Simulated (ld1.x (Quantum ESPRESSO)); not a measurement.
# A PAW potential for Sm, from input to tests, part 2 of 2

Task: generate the file, and judge it by its errors in other configurations, its logarithmic derivatives, its ghosts and its cutoff.

ld1.x (Quantum ESPRESSO) 7.5; LDA (PW92), scalar-relativistic. Step numbers count through all parts.

### Step 3. Transferability test

Contents of Sm.test.in:

```
 &input
   title='Sm', zed=62., rel=1, dft='PW', iswitch=2,
   config='[Xe] 4f6 5d0 6s2 6p0'
 /
 &test
   file_pseudo='Sm.UPF', nconf=10,
   configts(1)='4f6 5s2 5p6 5d0 6s2 6p0',
   configts(2)='4f6 5s2 5p6 5d0 6s1 6p0',
   configts(3)='4f6 5s2 5p6 5d0 6s0 6p0',
   configts(4)='4f5 5s2 5p6 5d0 6s0 6p0',
   configts(5)='4f5 5s2 5p6 5d1 6s2 6p0',
   configts(6)='4f5 5s2 5p6 5d1 6s1 6p0',
   configts(7)='4f6 5s1 5p6 5d0 6s2 6p0',
   configts(8)='4f6 5s2 5p6 5d1 6s1 6p0',
   configts(9)='4f6 5s2 5p6 5d0 6s2 6p0', lsdts(9)=1,
   configts(10)='4f6 5s2 5p6 5d0 6s1 6p0', lsdts(10)=1
 /
```

Command:

```bash
ld1.x < Sm.test.in > Sm.test.out
```

Sm.test.out, the pseudopotential blocks, each with the warnings that came before it:

```text
     ---------------------- Testing the pseudopotential ----------------------

     Sm
     scalar relativistic calculation

     atomic number is 62.00   valence charge is 16.00
     dft =SLA  PW   NOGX NOGC   lsd =0 sic =0 latt =0  beta=0.20 tr2=1.0E-14
     mesh =1259 r(mesh) =  99.27220 xmin = -7.00 dx = 0.01250

     n l     nl             e AE (Ry)        e PS (Ry)    De AE-PS (Ry)
     4 3     4F   1( 6.00)       -0.19604       -0.19610        0.00005
     1 0     5S   1( 2.00)       -3.18934       -3.18938        0.00004
     2 1     5P   1( 6.00)       -1.71424       -1.71428        0.00004
     3 2     5D   1( 0.00)       -0.13471       -0.13474        0.00003
     2 0     6S   1( 2.00)       -0.27352       -0.27354        0.00002
     3 1     6P   1( 0.00)       -0.09224       -0.09226        0.00002

     eps = 4.5E-15  iter =  6

     Etot =  -20839.994721 Ry,  -10419.997360 Ha, -283542.572858 eV
     Etotps =  -589.389233 Ry,    -294.694616 Ha,   -8019.049034 eV

     Ekin =     317.243599 Ry,     158.621799 Ha,    4316.319048 eV
     Encl =    -599.630531 Ry,    -299.815265 Ha,   -8158.388989 eV
     Ehrt =     149.021605 Ry,      74.510803 Ha,    2027.542231 eV
     Ecxc =    -456.023906 Ry,    -228.011953 Ha,   -6204.521325 eV
     (Ecc =     -34.649927 Ry,     -17.324964 Ha,    -471.436276 eV)

     ---------------------- End of pseudopotential test ----------------------

     ---------------------- Testing the pseudopotential ----------------------

     Sm
     [...]
     n l     nl             e AE (Ry)        e PS (Ry)    De AE-PS (Ry)
     4 3     4F   1( 6.00)       -0.64991       -0.65027        0.00036
     1 0     5S   1( 2.00)       -3.64799       -3.64900        0.00101
     2 1     5P   1( 6.00)       -2.17118       -2.17216        0.00098
     3 2     5D   1( 0.00)       -0.54655       -0.54704        0.00048
     2 0     6S   1( 1.00)       -0.63774       -0.63790        0.00016
     3 1     6P   1( 0.00)       -0.40041       -0.41030        0.00989  !

     eps = 5.1E-16  iter = 13

     Etot =  -20839.543001 Ry,  -10419.771500 Ha, -283536.426893 eV
     Etotps =  -588.937291 Ry,    -294.468645 Ha,   -8012.900049 eV
     dEtot_ae =       0.451720 Ry
     dEtot_ps =       0.451942 Ry,   Delta E=      -0.000222 Ry

     [...]
     ---------------------- End of pseudopotential test ----------------------

     ---------------------- Testing the pseudopotential ----------------------

     Sm
     [...]
     n l     nl             e AE (Ry)        e PS (Ry)    De AE-PS (Ry)
     4 3     4F   1( 6.00)       -1.17610       -1.18002        0.00392
     1 0     5S   1( 2.00)       -4.18038       -4.18510        0.00472
     2 1     5P   1( 6.00)       -2.69903       -2.70320        0.00417
     3 2     5D   1( 0.00)       -1.01256       -1.01532        0.00276
     2 0     6S   1( 0.00)       -1.01339       -1.01490        0.00151
     3 1     6P   1( 0.00)       -0.71104       -0.78198        0.07094  !

     eps = 3.2E-15  iter = 15

     Etot =  -20838.713284 Ry,  -10419.356642 Ha, -283525.138017 eV
     Etotps =  -588.106688 Ry,    -294.053344 Ha,   -8001.599118 eV
     dEtot_ae =       1.281437 Ry
     dEtot_ps =       1.282545 Ry,   Delta E=      -0.001108 Ry

     [...]
     ---------------------- End of pseudopotential test ----------------------

     Warning: n=1, l=0 expected 0 nodes, found 1
     Warning: n=2, l=1 expected 0 nodes, found 1
     Warning: n=3, l=1 expected 1 nodes, found 2
     Warning: n=3, l=2 expected 0 nodes, found 1
     ---------------------- Testing the pseudopotential ----------------------

     Sm
     [...]
     n l     nl             e AE (Ry)        e PS (Ry)    De AE-PS (Ry)
     4 3     4F   1( 5.00)       -2.40753       -2.49174        0.08422  !
     1 0     5S   1( 2.00)       -5.24277       -5.28889        0.04612  !
     2 1     5P   1( 6.00)       -3.69006       -3.72335        0.03328  !
     3 2     5D   1( 0.00)       -1.80996       -1.83005        0.02009  !
     2 0     6S   1( 0.00)       -1.61237       -1.64169        0.02932  !
     3 1     6P   1( 0.00)       -1.22549       -1.59313        0.36765  !

     eps = 1.8E-15  iter = 15

     Etot =  -20836.937715 Ry,  -10418.468857 Ha, -283500.980170 eV
     Etotps =  -586.293770 Ry,    -293.146885 Ha,   -7976.933108 eV
     dEtot_ae =       3.057006 Ry
     dEtot_ps =       3.095463 Ry,   Delta E=      -0.038457 Ry

     [...]
     ---------------------- End of pseudopotential test ----------------------

     ---------------------- Testing the pseudopotential ----------------------

     Sm
     [...]
     n l     nl             e AE (Ry)        e PS (Ry)    De AE-PS (Ry)
     4 3     4F   1( 5.00)       -0.60075       -0.64163        0.04088  !
     1 0     5S   1( 2.00)       -3.44324       -3.45807        0.01483  !
     2 1     5P   1( 6.00)       -1.91749       -1.92711        0.00963  !
     3 2     5D   1( 1.00)       -0.21232       -0.21232        0.00001
     2 0     6S   1( 2.00)       -0.30406       -0.30448        0.00042
     3 1     6P   1( 0.00)       -0.10267       -0.13347        0.03080  !

     eps = 5.4E-15  iter = 17

     Etot =  -20839.773951 Ry,  -10419.886975 Ha, -283539.569129 eV
     Etotps =  -589.152852 Ry,    -294.576426 Ha,   -8015.832907 eV
     dEtot_ae =       0.220770 Ry
     dEtot_ps =       0.236381 Ry,   Delta E=      -0.015611 Ry

     [...]
     ---------------------- End of pseudopotential test ----------------------

     ---------------------- Testing the pseudopotential ----------------------

     Sm
     [...]
     n l     nl             e AE (Ry)        e PS (Ry)    De AE-PS (Ry)
     4 3     4F   1( 5.00)       -1.06290       -1.11020        0.04729  !
     1 0     5S   1( 2.00)       -3.90558       -3.92483        0.01925  !
     2 1     5P   1( 6.00)       -2.37833       -2.39148        0.01315  !
     3 2     5D   1( 1.00)       -0.64186       -0.64478        0.00292
     2 0     6S   1( 1.00)       -0.68239       -0.68523        0.00284
     3 1     6P   1( 0.00)       -0.42644       -0.51758        0.09114  !

     eps = 6.8E-15  iter = 13

     Etot =  -20839.284707 Ry,  -10419.642353 Ha, -283532.912623 eV
     Etotps =  -588.662041 Ry,    -294.331021 Ha,   -8009.155089 eV
     dEtot_ae =       0.710014 Ry
     dEtot_ps =       0.727192 Ry,   Delta E=      -0.017177 Ry

     [...]
     ---------------------- End of pseudopotential test ----------------------

     ---------------------- Testing the pseudopotential ----------------------

     Sm
     [...]
     n l     nl             e AE (Ry)        e PS (Ry)    De AE-PS (Ry)
     4 3     4F   1( 6.00)       -1.05630       -1.07168        0.01538  !
     1 0     5S   1( 1.00)       -4.02504       -4.03953        0.01450  !
     2 1     5P   1( 6.00)       -2.50670       -2.51820        0.01150  !
     3 2     5D   1( 0.00)       -0.74888       -0.75312        0.00423
     2 0     6S   1( 2.00)       -0.74574       -0.74745        0.00171
     3 1     6P   1( 0.00)       -0.47050       -0.58544        0.11494  !

     eps = 3.3E-15  iter = 24

     Etot =  -20836.401243 Ry,  -10418.200621 Ha, -283493.681096 eV
     Etotps =  -585.785866 Ry,    -292.892933 Ha,   -7970.022731 eV
     dEtot_ae =       3.593478 Ry
     dEtot_ps =       3.603367 Ry,   Delta E=      -0.009889 Ry

     [...]
     ---------------------- End of pseudopotential test ----------------------

     ---------------------- Testing the pseudopotential ----------------------

     Sm
     [...]
     n l     nl             e AE (Ry)        e PS (Ry)    De AE-PS (Ry)
     4 3     4F   1( 6.00)       -0.12040       -0.11930       -0.00110
     1 0     5S   1( 2.00)       -3.10702       -3.10522       -0.00180
     2 1     5P   1( 6.00)       -1.63661       -1.63502       -0.00159
     3 2     5D   1( 1.00)       -0.09278       -0.09264       -0.00014
     2 0     6S   1( 1.00)       -0.24825       -0.24847        0.00022
     3 1     6P   1( 0.00)       -0.08213       -0.08516        0.00303

     eps = 4.9E-15  iter = 12

     Etot =  -20839.846728 Ry,  -10419.923364 Ha, -283540.559315 eV
     Etotps =  -589.240927 Ry,    -294.620463 Ha,   -8017.031226 eV
     dEtot_ae =       0.147993 Ry
     dEtot_ps =       0.148306 Ry,   Delta E=      -0.000314 Ry

     [...]
     ---------------------- End of pseudopotential test ----------------------
```

2 tests gave no usable energy difference; the test run stopped with "negative rho".

Excitation and ionisation energies from 4f6 5s2 5p6 5d0 6s2 6p0, with the error of the potential. A star marks tests that logged a warning.

```csv
valence configuration,charge,ΔE all-electron (eV),error AE − PS (meV)
4f6 5s2 5p6 5d0 6s1 6p0,+1,6.146,-3.0
4f6 5s2 5p6 5d0 6s0 6p0,+2,17.435,-15
4f5 5s2 5p6 5d0 6s0 6p0 *,+3,41.593,-523
4f5 5s2 5p6 5d1 6s2 6p0,0,3.004,-212
4f5 5s2 5p6 5d1 6s1 6p0,+1,9.660,-234
4f6 5s1 5p6 5d0 6s2 6p0,+1,48.892,-135
4f6 5s2 5p6 5d1 6s1 6p0,0,2.014,-4.3
```

### Step 4. Scattering by logarithmic derivatives

Taken from the files of the generation run. The phase is arctan(r·u′/u) with u = r·R, unwrapped, with energies in Ry. A pole is an energy at which the radial function vanishes at the test radius. The pseudo phase is shifted by a multiple of π to meet the all-electron one at the reference energy. Levels narrower than the energy grid can be missing from the poles. Left out: p, where the overlap operator is not positive , so their phases aren't trusted. The last column is the largest difference on the grid between −1 and +1 Ry.

| channel | radius (bohr) | reference (Ry) | poles AE | poles PS | window around the reference with phases within 0.05 rad (Ry) | largest difference near zero (rad) |
| --- | --- | --- | --- | --- | --- | --- |
| s | 4.67 | -0.27 | -3.19, 0.16, 2.77 | -3.19, 0.16, 2.48, 4.81 | below 1.0 | 0.030 |
| d | 4.67 | -0.13 | 0.01, 1.79, 4.84 | 0.01, 1.72, 4.38 | below 2.2 | 0.003 |
| f | 4.67 | -0.20 | -0.19, 1.36, 3.57 | -0.19, 1.36, 3.58 | below 4.8 | 0.000 |

Phases (rad) along the scan:

```csv
E (Ry),s AE,s PS,d AE,d PS
-5.00,1.471,1.471,1.474,1.474
-4.48,1.465,1.465,1.469,1.469
-3.96,1.458,1.458,1.462,1.462
-3.44,1.448,1.448,1.454,1.454
-2.92,-1.705,-1.705,1.444,1.444
-2.40,-1.722,-1.722,1.431,1.430
-1.88,-1.747,-1.747,1.411,1.411
-1.36,-1.793,-1.793,1.381,1.381
-0.84,-1.913,-1.913,1.321,1.320
-0.32,-3.579,-3.579,1.004,1.001
0.20,-4.733,-4.733,-1.776,-1.778
0.72,-4.935,-4.942,-2.995,-2.997
1.24,-5.884,-6.139,-4.537,-4.542
1.76,-7.611,-7.661,-4.706,-4.722
2.28,-7.785,-7.819,-4.807,-4.873
2.80,-7.857,-7.910,-5.011,-6.443
3.32,-7.915,-8.123,-7.217,-7.696
3.84,-8.000,-10.737,-7.717,-7.803
4.36,-8.334,-10.941,-7.808,-7.853
4.88,-10.610,-11.002,-7.857,-7.891
```

### Step 5. Plane-wave convergence, by spherical Bessel functions

A separate test, outside the generator: the pseudo-atom's Hamiltonian at the reference potential is diagonalised in spherical Bessel functions j_l(qr) that vanish at 20 bohr, with q² up to the cutoff.

No cutoffs are read. The overlap operator is not positive in p (lowest eigenvalue -122.626), so the test is not defined there. The ghost test is not conclusive.

### Step 6. Results

The summary covers parts 1 to 2.

| quantity | value |
| --- | --- |
| cutoffs | not determined |
| bound ghosts | not determined |
| largest test error (AE − PS) | -523 meV, for 4f5 5s2 5p6 5d0 6s0 6p0 (this test logged a warning) (2 tests unsolved) |
| largest phase difference near zero energy, channels read | 0.030 rad |
| lowest eigenvalue of the overlap (Bessel basis) | -122.626 (p) |
| density cutoff estimated by the generator | 1949 Ry |

What this shows: The overlap operator is not positive definite in p, so a plane-wave run would break down once the basis is large enough. By total energies transferability is poor: the largest error is 523 meV on 41.6 eV, for 4f5 5s2 5p6 5d0 6s0 6p0. The test run broke off, so later configurations gave nothing; the verdict rests on few tests. No cutoffs are read. Ghosts could not be judged. Near zero energy the largest phase difference among the channels read is 0.03 rad, in the s channel. All of this concerns the isolated atom, not yet a solid.

The calculation behind this took 3.2 s (wall time) on one thread of Arm Neoverse V1. The machine was shared, so the time is rough.
